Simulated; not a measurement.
# Y2Si: one candidate structure, part 2 of 3

Aim: relax Y2Si from this start, CaCl2 type (Pnnm, No. 58), and see where it ends.

DFT PBE, scalar-relativistic, plane waves, PAW.

## (3) A loose first relaxation

input.yaml

```yaml
crystal:
  lattice:
    - [5.9199226626, 0.0, 0.0]
    - [0.0, 6.100176718, 0.0]
    - [0.0, 0.0, 3.9845633306]
  atoms:
    - { symbol: "Y", position: [0.225, 0.825, 0.5] }
    - { symbol: "Y", position: [0.725, 0.675, 0.0] }
    - { symbol: "Y", position: [0.775, 0.175, 0.5] }
    - { symbol: "Y", position: [0.275, 0.325, 0.0] }
    - { symbol: Si, position: [0.5, 0.5, 0.5] }
    - { symbol: Si, position: [0.0, 0.0, 0.0] }
basis:
  ecutwfc: 420
kpoints:
  mp_grid: { grid: [4, 4, 4] }
hamiltonian:
  xc: pbe
scf:
  occupations: { method: gaussian, width: 0.1 }
  lower_state_search: "off"
output:
  forces: true
  stress: true
  eigenvalues: true
relax:
  adjacent_minimum: "off"
  f_tol: 0.04
  max_steps: 70
  cell: { stress_tol: 0.4 }
```

On the command line:

```console
$ dft run input.yaml --threads 1 --pin off --max-ram 2560MiB --backend cpu --events-out ev --progress --plain --runs-dir out
```

Standard output:

```text
Warning: RAYON_NUM_THREADS=1 ignored (pool sized by the plan → 1); use --threads N
Engine: dft, x86_64-unknown-linux-gnu
Pseudopotentials: kind: paw
Pseudopotential: Y, paw, valence charge 11, recommended cutoff 420 eV (normal), Y.paw
Pseudopotential: Si, paw, valence charge 4, recommended cutoff 420 eV (normal), Si.paw
Functional definition: PBE
  parameter kappa = 0.804
  parameter beta = 0.06672455060314922
  exchange = pbe_x(kappa = kappa, mu = beta*pi^2/3)
  correlation = pbe_c(beta = beta)
Crystal: 6 atoms, lattice volume = 143.893 Å³
Basis set: ecut = 420 eV, 2811 PW (Γ), exchange–correlation on 80×90×54 points (8 copies of the dense FFT grid, shifted against one another)
Bands: 32, of which v1, the nominal top of the filled ones, is band 26 counted from 1 (25 counted from 0)
Symmetry: 8 space group operations
Space group: Pnnm (ITA 58), of the structure as read, at distance tolerance 5.2e-5 Å
k-points: 27 of 64
Non-local potential: Y, projectors of the file, l = 0: 3, l = 1: 2, l = 2: 2, l = 3: 1
Non-local potential: Si, projectors of the file, l = 0: 2, l = 1: 2, l = 2: 2
PAW form: soft (Blöchl's): semilocal exchange-correlation on the pseudo side does not see the compensation charge
PAW one-centre angular grid: Y, 590 points (default); XC on 64 Gauss nodes
PAW one-centre angular grid: Si, 110 points (default); XC on 64 Gauss nodes
Initial density: superposition of atomic densities (neutral atoms: chi_scale 0, normalization atom), corrected by the library's trained network
Initial wavefunctions: pseudopotential atomic-orbital guess
Functional: x = pbe(κ = 0.804, μ = 0.2195149727645171), c = pbe(β = 0.06672455060314922)
SCF iter   1: F=—  HF=-16666.005953 eV  |F-HF|=—  |Δ(HF+E_count)|=         —  Δρ=5.22e-3  dr2=8.08e-2  ethr=1.77e-3  ⟨swp⟩=5.6  Hψ=3749  notcnv=0
preconditioner: auto → Kerker (q_TF=auto, 2.303 Å⁻¹)  [metal: Δε(μ)=0.024 eV  Ē_g=3.949 eV  σ=0.100 eV  W_gap=0.14  n_scr=30 (ndim 8)  ℏωp=13.8 eV  f_vac=0.000  D(μ)=8.17/eV (n_scr^D=72)]
SCF iter   2: F=—  HF=-16665.996887 eV  |F-HF|=—  |Δ(HF+E_count)|=   9.07e-3  Δρ=3.38e-3  dr2=3.54e-2  ethr=1.55e-4  ⟨swp⟩=1.0  Hψ=1080  notcnv=0
SCF iter   3: F=—  HF=-16665.990533 eV  |F-HF|=—  |Δ(HF+E_count)|=   6.35e-3  Δρ=5.31e-4  dr2=3.99e-4  ethr=6.80e-5  ⟨swp⟩=2.6  Hψ=1254  notcnv=0
SCF iter   4: F=—  HF=-16665.990505 eV  |F-HF|=—  |Δ(HF+E_count)|=   2.77e-5  Δρ=1.50e-4  dr2=5.68e-5  ethr=7.68e-7  ⟨swp⟩=2.4  Hψ=1464  notcnv=0
SCF iter   5: F=—  HF=-16665.990539 eV  |F-HF|=—  |Δ(HF+E_count)|=   3.40e-5  Δρ=2.72e-5  dr2=1.33e-6  ethr=1.09e-7  ⟨swp⟩=2.4  Hψ=1404  notcnv=0
SCF iter   6: F=-16665.990539 eV  HF=-16665.990539 eV  |F-HF|=4.60e-9  |Δ(HF+E_count)|=   1.09e-7  Δρ=6.58e-6  dr2=8.07e-8  ethr=1.92e-10  ⟨swp⟩=7.1  Hψ=3689  notcnv=0
SCF 1 converged in 6 iterations: F = -16665.990539 eV  dr2 = 8.07e-8
relax step   1: F+E_penalty+E_count = -16665.99053916 eV  Δ(F+E_penalty+E_count) = +0.000e0 eV  max|allowed force component| = 4.839e-1 eV/Å  Δτ_max = 0.0000 Å  P = +22.081 GPa  Ω = 143.893 Å³  (6 SCF iters, dr2 threshold 1.00e-7 eV, accepted)
Crystal: 6 atoms, lattice volume = 165.733 Å³
Basis set: ecut = 420 eV, 3257 PW (Γ), exchange–correlation on 80×90×54 points (8 copies of the dense FFT grid, shifted against one another)
Initial density: handed on by an earlier stage of this run
Initial wavefunctions: those handed on with the density
iter 1 solved again at ethr=1.06e-3 eV; its pass at ethr=3.10e-3 eV (dr2=5.52e-1 eV) is discarded
SCF iter   1: F=—  HF=-16668.081487 eV  |F-HF|=—  |Δ(HF+E_count)|=         —  Δρ=9.33e-3  dr2=5.49e-1  ethr=1.06e-3  ⟨swp⟩=1.0  Hψ=4548  notcnv=0
preconditioner: auto → Kerker (q_TF=auto, 2.249 Å⁻¹)  [metal: Δε(μ)=0.057 eV  Ē_g=3.673 eV  σ=0.100 eV  W_gap=0.31  n_scr=38 (ndim 8)  ℏωp=12.9 eV  f_vac=0.000  D(μ)=9.40/eV (n_scr^D=96)]
SCF iter   2: F=—  HF=-16667.990872 eV  |F-HF|=—  |Δ(HF+E_count)|=   9.06e-2  Δρ=5.37e-3  dr2=1.90e-1  ethr=1.06e-3  ⟨swp⟩=1.0  Hψ=864  notcnv=0
SCF iter   3: F=—  HF=-16667.947616 eV  |F-HF|=—  |Δ(HF+E_count)|=   4.33e-2  Δρ=9.22e-4  dr2=1.88e-3  ethr=3.65e-4  ⟨swp⟩=2.0  Hψ=1106  notcnv=0
SCF iter   4: F=—  HF=-16667.947797 eV  |F-HF|=—  |Δ(HF+E_count)|=   1.81e-4  Δρ=2.55e-4  dr2=1.58e-4  ethr=3.62e-6  ⟨swp⟩=2.9  Hψ=1694  notcnv=0  defer=1
SCF iter   5: F=—  HF=-16667.947901 eV  |F-HF|=—  |Δ(HF+E_count)|=   1.04e-4  Δρ=4.85e-5  dr2=3.42e-6  ethr=3.03e-7  ⟨swp⟩=2.5  Hψ=1308  notcnv=0  defer=1
SCF iter   6: F=-16667.947902 eV  HF=-16667.947902 eV  |F-HF|=3.65e-8  |Δ(HF+E_count)|=   7.78e-7  Δρ=1.26e-5  dr2=4.26e-7  ethr=1.15e-9  ⟨swp⟩=7.2  Hψ=3467  notcnv=0
SCF 2 converged in 6 iterations: F = -16667.947902 eV  dr2 = 4.26e-7
relax step   2: F+E_penalty+E_count = -16667.94790191 eV  Δ(F+E_penalty+E_count) = -1.957e0 eV  max|allowed force component| = 2.840e-1 eV/Å  Δτ_max = 0.0375 Å  P = +7.187 GPa  Ω = 165.733 Å³  energy of the carried Pulay correction = -1.405e-3 eV  (6 SCF iters, dr2 threshold 6.00e-7 eV, accepted)
Crystal: 6 atoms, lattice volume = 177.169 Å³
Basis set: ecut = 420 eV, 3393 PW (Γ), exchange–correlation on 80×90×54 points (8 copies of the dense FFT grid, shifted against one another)
iter 1 solved again at ethr=5.39e-4 eV; its pass at ethr=3.10e-3 eV (dr2=2.80e-1 eV) is discarded
SCF iter   1: F=—  HF=-16668.459818 eV  |F-HF|=—  |Δ(HF+E_count)|=         —  Δρ=7.78e-3  dr2=2.78e-1  ethr=5.39e-4  ⟨swp⟩=1.0  Hψ=4801  notcnv=0
preconditioner: auto → Kerker (q_TF=auto, 2.224 Å⁻¹)  [metal: Δε(μ)=0.028 eV  Ē_g=3.610 eV  σ=0.100 eV  W_gap=0.15  n_scr=38 (ndim 8)  ℏωp=12.5 eV  f_vac=0.000  D(μ)=7.71/eV (n_scr^D=66)]
SCF iter   2: F=—  HF=-16668.417062 eV  |F-HF|=—  |Δ(HF+E_count)|=   4.28e-2  Δρ=4.42e-3  dr2=9.63e-2  ethr=5.34e-4  ⟨swp⟩=1.0  Hψ=864  notcnv=0
SCF iter   3: F=—  HF=-16668.397832 eV  |F-HF|=—  |Δ(HF+E_count)|=   1.92e-2  Δρ=7.69e-4  dr2=1.96e-3  ethr=1.85e-4  ⟨swp⟩=2.0  Hψ=1072  notcnv=0
SCF iter   4: F=—  HF=-16668.397777 eV  |F-HF|=—  |Δ(HF+E_count)|=   5.47e-5  Δρ=1.90e-4  dr2=1.22e-4  ethr=3.77e-6  ⟨swp⟩=2.6  Hψ=1363  notcnv=0
SCF iter   5: F=—  HF=-16668.397867 eV  |F-HF|=—  |Δ(HF+E_count)|=   8.98e-5  Δρ=3.86e-5  dr2=3.84e-6  ethr=2.35e-7  ⟨swp⟩=2.4  Hψ=1250  notcnv=0
SCF iter   6: F=-16668.397867 eV  HF=-16668.397867 eV  |F-HF|=2.98e-8  |Δ(HF+E_count)|=   1.69e-7  Δρ=9.78e-6  dr2=2.21e-7  ethr=1.15e-9  ⟨swp⟩=7.4  Hψ=3567  notcnv=0
SCF 3 converged in 6 iterations: F = -16668.397867 eV  dr2 = 2.21e-7
relax step   3: F+E_penalty+E_count = -16668.39786701 eV  Δ(F+E_penalty+E_count) = -4.500e-1 eV  max|allowed force component| = 1.853e-1 eV/Å  Δτ_max = 0.1341 Å  P = +1.398 GPa  Ω = 177.169 Å³  energy of the carried Pulay correction = -2.065e-3 eV  (6 SCF iters, dr2 threshold 6.00e-7 eV, accepted)
Crystal: 6 atoms, lattice volume = 179.017 Å³
Basis set: ecut = 420 eV, 3483 PW (Γ), exchange–correlation on 80×90×54 points (8 copies of the dense FFT grid, shifted against one another)
iter 1 solved again at ethr=1.64e-4 eV; its pass at ethr=3.10e-3 eV (dr2=8.53e-2 eV) is discarded
SCF iter   1: F=—  HF=-16668.423711 eV  |F-HF|=—  |Δ(HF+E_count)|=         —  Δρ=5.45e-3  dr2=8.81e-2  ethr=1.64e-4  ⟨swp⟩=1.1  Hψ=4871  notcnv=0
preconditioner: auto → Kerker (q_TF=auto, 2.220 Å⁻¹)  [metal: Δε(μ)=0.010 eV  Ē_g=3.588 eV  σ=0.100 eV  W_gap=0.06  n_scr=38 (ndim 8)  ℏωp=12.4 eV  f_vac=0.000  D(μ)=7.35/eV (n_scr^D=66)]
SCF iter   2: F=—  HF=-16668.411679 eV  |F-HF|=—  |Δ(HF+E_count)|=   1.20e-2  Δρ=2.93e-3  dr2=2.34e-2  ethr=1.64e-4  ⟨swp⟩=1.0  Hψ=866  notcnv=0
SCF iter   3: F=—  HF=-16668.408724 eV  |F-HF|=—  |Δ(HF+E_count)|=   2.96e-3  Δρ=5.40e-4  dr2=9.82e-4  ethr=4.50e-5  ⟨swp⟩=2.0  Hψ=1065  notcnv=0
SCF iter   4: F=—  HF=-16668.408757 eV  |F-HF|=—  |Δ(HF+E_count)|=   3.35e-5  Δρ=1.56e-4  dr2=7.89e-5  ethr=1.89e-6  ⟨swp⟩=2.1  Hψ=1107  notcnv=0
SCF iter   5: F=—  HF=-16668.408821 eV  |F-HF|=—  |Δ(HF+E_count)|=   6.42e-5  Δρ=3.46e-5  dr2=4.68e-6  ethr=1.52e-7  ⟨swp⟩=2.6  Hψ=1175  notcnv=0
SCF iter   6: F=-16668.408820 eV  HF=-16668.408820 eV  |F-HF|=3.16e-8  |Δ(HF+E_count)|=   9.60e-7  Δρ=6.95e-6  dr2=6.76e-8  ethr=1.15e-9  ⟨swp⟩=6.5  Hψ=3676  notcnv=0
SCF 4 converged in 6 iterations: F = -16668.408820 eV  dr2 = 6.76e-8
relax step   4: F+E_penalty+E_count = -16668.40882041 eV  Δ(F+E_penalty+E_count) = -1.095e-2 eV  max|allowed force component| = 2.725e-1 eV/Å  Δτ_max = 0.1191 Å  P = -0.262 GPa  Ω = 179.017 Å³  energy of the carried Pulay correction = -2.167e-3 eV  (6 SCF iters, dr2 threshold 6.00e-7 eV, accepted)
Crystal: 6 atoms, lattice volume = 180.532 Å³
Basis set: ecut = 420 eV, 3511 PW (Γ), exchange–correlation on 80×90×54 points (8 copies of the dense FFT grid, shifted against one another)
iter 1 solved again at ethr=5.26e-5 eV; its pass at ethr=3.10e-3 eV (dr2=2.73e-2 eV) is discarded
SCF iter   1: F=—  HF=-16668.440836 eV  |F-HF|=—  |Δ(HF+E_count)|=         —  Δρ=3.50e-3  dr2=2.39e-2  ethr=5.26e-5  ⟨swp⟩=1.3  Hψ=4682  notcnv=0
preconditioner: auto → Kerker (q_TF=auto, 2.217 Å⁻¹)  [metal: Δε(μ)=0.050 eV  Ē_g=3.690 eV  σ=0.100 eV  W_gap=0.27  n_scr=38 (ndim 8)  ℏωp=12.4 eV  f_vac=0.000  D(μ)=6.87/eV (n_scr^D=54)]
SCF iter   2: F=—  HF=-16668.438150 eV  |F-HF|=—  |Δ(HF+E_count)|=   2.69e-3  Δρ=1.96e-3  dr2=7.36e-3  ethr=4.59e-5  ⟨swp⟩=1.0  Hψ=865  notcnv=0
SCF iter   3: F=—  HF=-16668.437649 eV  |F-HF|=—  |Δ(HF+E_count)|=   5.00e-4  Δρ=2.79e-4  dr2=1.99e-4  ethr=1.41e-5  ⟨swp⟩=2.0  Hψ=1084  notcnv=0
SCF iter   4: F=—  HF=-16668.437495 eV  |F-HF|=—  |Δ(HF+E_count)|=   1.55e-4  Δρ=6.74e-5  dr2=1.65e-5  ethr=3.83e-7  ⟨swp⟩=2.6  Hψ=1378  notcnv=0
SCF iter   5: F=-16668.437493 eV  HF=-16668.437493 eV  |F-HF|=7.91e-8  |Δ(HF+E_count)|=   1.55e-6  Δρ=1.20e-5  dr2=3.81e-7  ethr=1.15e-9  ⟨swp⟩=4.7  Hψ=3829  notcnv=0
SCF 5 converged in 5 iterations: F = -16668.437493 eV  dr2 = 3.81e-7
relax step   5: F+E_penalty+E_count = -16668.43749313 eV  Δ(F+E_penalty+E_count) = -2.867e-2 eV  max|allowed force component| = 4.883e-2 eV/Å  Δτ_max = 0.0821 Å  P = -0.051 GPa  Ω = 180.532 Å³  energy of the carried Pulay correction = -2.250e-3 eV  (5 SCF iters, dr2 threshold 6.00e-7 eV, accepted)
Crystal: 6 atoms, lattice volume = 180.049 Å³
Basis set: ecut = 420 eV, 3495 PW (Γ), exchange–correlation on 80×90×54 points (8 copies of the dense FFT grid, shifted against one another)
iter 1 solved again at ethr=2.29e-6 eV; its pass at ethr=3.10e-3 eV (dr2=1.19e-3 eV) is discarded
SCF iter   1: F=—  HF=-16668.439985 eV  |F-HF|=—  |Δ(HF+E_count)|=         —  Δρ=9.89e-4  dr2=1.19e-3  ethr=2.29e-6  ⟨swp⟩=2.3  Hψ=5074  notcnv=0
preconditioner: auto → Kerker (q_TF=auto, 2.218 Å⁻¹)  [metal: Δε(μ)=0.049 eV  Ē_g=3.666 eV  σ=0.100 eV  W_gap=0.26  n_scr=38 (ndim 8)  ℏωp=12.4 eV  f_vac=0.000  D(μ)=7.07/eV (n_scr^D=62)]
SCF iter   2: F=—  HF=-16668.439867 eV  |F-HF|=—  |Δ(HF+E_count)|=   1.18e-4  Δρ=5.57e-4  dr2=4.37e-4  ethr=2.28e-6  ⟨swp⟩=1.0  Hψ=864  notcnv=0
SCF iter   3: F=—  HF=-16668.439748 eV  |F-HF|=—  |Δ(HF+E_count)|=   1.19e-4  Δρ=6.05e-5  dr2=1.21e-5  ethr=8.40e-7  ⟨swp⟩=2.0  Hψ=1149  notcnv=0
SCF iter   4: F=—  HF=-16668.439748 eV  |F-HF|=—  |Δ(HF+E_count)|=   2.79e-7  Δρ=1.57e-5  dr2=8.36e-7  ethr=2.33e-8  ⟨swp⟩=2.9  Hψ=1482  notcnv=0
SCF iter   5: F=-16668.439748 eV  HF=-16668.439748 eV  |F-HF|=7.93e-10  |Δ(HF+E_count)|=   7.37e-8  Δρ=2.73e-6  dr2=1.68e-8  ethr=9.48e-10  ⟨swp⟩=5.7  Hψ=3163  notcnv=0
SCF 6 converged in 5 iterations: F = -16668.439748 eV  dr2 = 1.68e-8
relax step   6: F+E_penalty+E_count = -16668.43974782 eV  Δ(F+E_penalty+E_count) = -2.255e-3 eV  max|allowed force component| = 4.745e-2 eV/Å  Δτ_max = 0.0207 Å  P = +0.080 GPa  Ω = 180.049 Å³  energy of the carried Pulay correction = -2.224e-3 eV  (5 SCF iters, dr2 threshold 4.93e-7 eV, accepted)
Crystal: 6 atoms, lattice volume = 180.409 Å³
Basis set: ecut = 420 eV, 3503 PW (Γ), exchange–correlation on 80×90×54 points (8 copies of the dense FFT grid, shifted against one another)
iter 1 solved again at ethr=7.13e-7 eV; its pass at ethr=3.10e-3 eV (dr2=3.71e-4 eV) is discarded
SCF iter   1: F=—  HF=-16668.441039 eV  |F-HF|=—  |Δ(HF+E_count)|=         —  Δρ=5.78e-4  dr2=3.35e-4  ethr=7.13e-7  ⟨swp⟩=3.0  Hψ=4574  notcnv=0
preconditioner: auto → Kerker (q_TF=auto, 2.217 Å⁻¹)  [metal: Δε(μ)=0.060 eV  Ē_g=3.664 eV  σ=0.100 eV  W_gap=0.31  n_scr=38 (ndim 8)  ℏωp=12.4 eV  f_vac=0.000  D(μ)=7.11/eV (n_scr^D=62)]
SCF iter   2: F=—  HF=-16668.441021 eV  |F-HF|=—  |Δ(HF+E_count)|=   1.90e-5  Δρ=3.18e-4  dr2=1.20e-4  ethr=6.45e-7  ⟨swp⟩=1.0  Hψ=864  notcnv=0
SCF iter   3: F=—  HF=-16668.440927 eV  |F-HF|=—  |Δ(HF+E_count)|=   9.34e-5  Δρ=4.05e-5  dr2=5.45e-6  ethr=2.32e-7  ⟨swp⟩=2.1  Hψ=1116  notcnv=0
SCF iter   4: F=—  HF=-16668.440927 eV  |F-HF|=—  |Δ(HF+E_count)|=   2.10e-7  Δρ=1.23e-5  dr2=4.63e-7  ethr=1.05e-8  ⟨swp⟩=2.4  Hψ=1200  notcnv=0
SCF iter   5: F=-16668.440927 eV  HF=-16668.440927 eV  |F-HF|=5.83e-9  |Δ(HF+E_count)|=   7.23e-8  Δρ=3.02e-6  dr2=1.91e-8  ethr=2.71e-10  ⟨swp⟩=4.9  Hψ=2852  notcnv=0
SCF 7 converged in 5 iterations: F = -16668.440927 eV  dr2 = 1.91e-8
relax step   7: F+E_penalty+E_count = -16668.44092688 eV  Δ(F+E_penalty+E_count) = -1.179e-3 eV  max|allowed force component| = 2.229e-3 eV/Å  Δτ_max = 0.0133 Å  P = +0.001 GPa  Ω = 180.409 Å³  energy of the carried Pulay correction = -2.243e-3 eV  (5 SCF iters, dr2 threshold 1.41e-7 eV, accepted)
Basis set: ecut = 420 eV, 3503 PW (Γ), exchange–correlation on 90×90×60 points (8 copies of the dense FFT grid, shifted against one another)
Initial wavefunctions: pseudopotential atomic-orbital guess (no wavefunctions were taken with the density)
iter 1 solved again at ethr=2.71e-7 eV; its pass at ethr=3.10e-3 eV (dr2=1.41e-4 eV) is discarded
SCF iter   1: F=—  HF=-16668.446813 eV  |F-HF|=—  |Δ(HF+E_count)|=         —  Δρ=1.43e-4  dr2=4.43e-6  ethr=2.71e-7  ⟨swp⟩=3.0  Hψ=5959  notcnv=0
SCF iter   2: F=—  HF=-16668.446855 eV  |F-HF|=—  |Δ(HF+E_count)|=   4.13e-5  Δρ=7.63e-5  dr2=1.27e-6  ethr=8.52e-9  ⟨swp⟩=2.0  Hψ=1126  notcnv=0
SCF iter   3: F=-16668.446872 eV  HF=-16668.446872 eV  |F-HF|=4.41e-9  |Δ(HF+E_count)|=   1.76e-5  Δρ=2.07e-6  dr2=3.68e-9  ethr=7.38e-12  ⟨swp⟩=5.6  Hψ=4180  notcnv=0
SCF 8 converged in 3 iterations: F = -16668.446872 eV  dr2 = 3.68e-9
relax step   8: F+E_penalty+E_count = -16668.44687235 eV  Δ(F+E_penalty+E_count) = -5.945e-3 eV  max|allowed force component| = 2.405e-3 eV/Å  Δτ_max = 0.0000 Å  P = +0.040 GPa  Ω = 180.409 Å³  stress off target by 6.22e-2 GPa  SCF on the basis re-selected at this cell (its energy is not comparable with the rows above)  (3 SCF iters)
basis re-selected at this cell: Δ(F+E_penalty+E_count) = -5.945e-3 eV, ΔP = +0.039 GPa vs the last step (what re-selecting the basis moved, of the pressure what is left beyond the Pulay correction that the steps carried, after the strain that the cell walked since its last selection, with what the two solves' SCF thresholds leave and, on support functions, any second-order correction that the steps lacked; it is no measure of the basis error at this ecutwfc). The dense FFT grid was sized anew with the basis: this SCF ran on 45×45×30 points, the steps before it on 40×45×27, so part of this shift can come from that change (see relax.cell in the input reference). This SCF's stress stands 6.22e-2 GPa from its target on what of the cell is left free (relax.cell.stress_tol is 4.00e-1 GPa) and its largest allowed force component is 2.41e-3 eV/Å (relax.f_tol is 4.00e-2 eV/Å): within both
SCF converged after 3 iterations
Free energy (F): -16668.446872 eV
Harris-Foulkes:  -16668.446872 eV  (|F-HF|=4.41e-9)
Internal energy: -16668.411341 eV  (E = F + TS)
E sigma→0 (E₀):  -16668.429107 eV
Entropy (-TS):   -0.035531 eV (-5.922 meV/atom)
Fermi energy:    7.827008 eV
--- Per-component energies (eV) ---
  E_band       = -528.271815
  E_kinetic    = 1296.513597
  E_local      = -2768.128950  (includes V_loc(G=0)·N_el)
  E_nonlocal   = 251.709771
  E_hartree    = 898.315777
  E_xc         = -802.305650
  E_vxc        = -887.725372  (∫ρ·V_xc dr)
  E_paw        = -12326.587902  (= ΣΔE_a)
  E_vpaw       = -217.270948  (= ΣTr[D̂ρ^β])
  E_aug_tail   = 0.000025  (compensation charges beyond the density's cutoff)
  E_ewald      = -3217.928008
  E_smearing   = -0.035531  (= −TS)
  E_closure    = 0.000000  (closes the sum)
  Σ components = -16668.446872   (vs F -16668.446872, Δ=0.00e0)
--- Forces (eV/Å), atoms counted from 1 ---
  atom   1  Y     -0.00240514     0.00130462     0.00000000
  atom   2  Y     -0.00240514    -0.00130462     0.00000000
  atom   3  Y      0.00240514    -0.00130462    -0.00000000
  atom   4  Y      0.00240514     0.00130462    -0.00000000
  atom   5  Si     0.00000000     0.00000000    -0.00000000
  atom   6  Si     0.00000000     0.00000000     0.00000000
  max |Σ_I F_I| component: 1.73e-18 eV/Å
--- Stress (GPa, compression-positive) ---
        0.062213       0.000000      -0.000000
        0.000000       0.046238      -0.000000
       -0.000000      -0.000000       0.012637
  P = ⅓ Tr σ = 0.0404 GPa (0.404 kbar)
--- Band table (eV; the first three rows and the last of 27) ---
  k-point 0: bands = ["-34.8324", "-34.8170", "-34.8093", "-34.8081", "-14.9937", "-14.9458", "-14.9086", "-14.8482", "-14.8284", "-14.8242", "-14.7795", "-14.7472", "-14.7346", "-14.7103", "-14.7087", "-14.6931", "0.0374", "1.2953", "4.7439", "5.1491", "6.3430", "6.3582", "6.5283", "6.7596", "7.3857", "7.7531", "8.0246", "8.9657", "9.0835", "9.3208", "9.4681", "9.9351"]
  k-point 1: bands = ["-34.8272", "-34.8141", "-34.8110", "-34.8077", "-14.9681", "-14.9169", "-14.8851", "-14.8654", "-14.8429", "-14.8283", "-14.8135", "-14.7922", "-14.7920", "-14.7325", "-14.7115", "-14.7049", "0.4396", "1.3449", "5.3476", "5.5175", "5.6678", "6.3201", "6.4521", "6.7328", "7.0792", "7.6013", "8.2976", "8.4951", "8.5524", "8.8752", "9.7620", "9.9627"]
  k-point 2: bands = ["-34.8173", "-34.8173", "-34.8092", "-34.8092", "-14.9138", "-14.9138", "-14.8685", "-14.8685", "-14.8606", "-14.8606", "-14.8383", "-14.8383", "-14.7936", "-14.7936", "-14.7165", "-14.7165", "1.1475", "1.1475", "5.2017", "5.2017", "6.3813", "6.3813", "6.4381", "6.4381", "7.6630", "7.6630", "7.9239", "7.9239", "8.2537", "8.2537", "10.6491", "10.6491"]
  k-point 26: bands = ["-34.8134", "-34.8134", "-34.8132", "-34.8132", "-14.9624", "-14.9624", "-14.9305", "-14.9305", "-14.8325", "-14.8325", "-14.8041", "-14.8041", "-14.7399", "-14.7399", "-14.7191", "-14.7191", "1.1479", "1.1479", "5.4733", "5.4733", "5.6815", "5.6815", "6.5186", "6.5186", "7.5496", "7.5496", "7.9888", "7.9888", "9.0078", "9.0078", "10.2815", "10.2815"]
--- Relaxed structure (7 steps of the walk, 7 accepted, 1 SCFs on fresh bases) ---
  F+E_penalty+E_count = -16668.44687235 eV   max|allowed force component| = 2.405e-3 eV/Å   (the final SCF, on the basis selected at the relaxed cell)
  cell:  # Å, volume = 180.4088 Å³
    - [6.650868346410398, 0.0, 0.0]
    - [0.0, 6.566366861247969, 0.0]
    - [0.0, 0.0, 4.130990808544996]
  atoms:
    - { symbol: Y, position: [0.251410708008975, 0.8487554500891805, 0.5] }
    - { symbol: Y, position: [0.7514107080089751, 0.6512445499108194, 0.0] }
    - { symbol: Y, position: [0.7485892919910246, 0.15124454991081923, 0.5] }
    - { symbol: Y, position: [0.24858929199102497, 0.34875545008918074, 0.0] }
    - { symbol: Si, position: [0.49999999999999994, 0.49999999999999994, 0.5] }
    - { symbol: Si, position: [-3.9070858969970116e-19, 3.7916354583807357e-19, 0.0] }
```

It took 32 s on 1 thread of Intel Xeon 6975P-C (Granite Rapids), shared host; peak memory 0.51 GiB.

The steps of the relaxation:

| step | E - E(step 1) (eV/cell) | largest force component (eV/Å) | pressure (GPa) | volume (Å³) |
| --- | --- | --- | --- | --- |
| 1 | 0.0000 | 0.4839 | 22.08 | 143.89 |
| 2 | -1.9574 | 0.2840 | 7.19 | 165.73 |
| 3 | -2.4073 | 0.1853 | 1.40 | 177.17 |
| 4 | -2.4183 | 0.2725 | -0.26 | 179.02 |
| 5 | -2.4470 | 0.0488 | -0.05 | 180.53 |
| 6 | -2.4492 | 0.0474 | 0.08 | 180.05 |
| 7 | -2.4504 | 0.0022 | 0.00 | 180.41 |
| 8 | -2.4563 | 0.0024 | 0.04 | 180.41 |

Step 1 is the start. Step 8 repeats the geometry before it on a plane-wave basis chosen anew for that cell, so its energy need not be comparable with the rows above.

|  | before | after | change |
| --- | --- | --- | --- |
| a (Å) | 5.920 | 6.651 | +12.3 % |
| b (Å) | 6.100 | 6.566 | +7.6 % |
| c (Å) | 3.985 | 4.131 | +3.7 % |
| volume (Å³/atom) | 23.98 | 30.07 | +25.4 % |
| shortest distance (Å) | 2.565 | 2.825 | +10.1 % |
| space group (0.01 Å) | Pnnm | Pnnm | same |

Forces and stress were held to the start's 8 operations: a distortion of lower symmetry was not tested.

(Continued in part 3 of 3.)
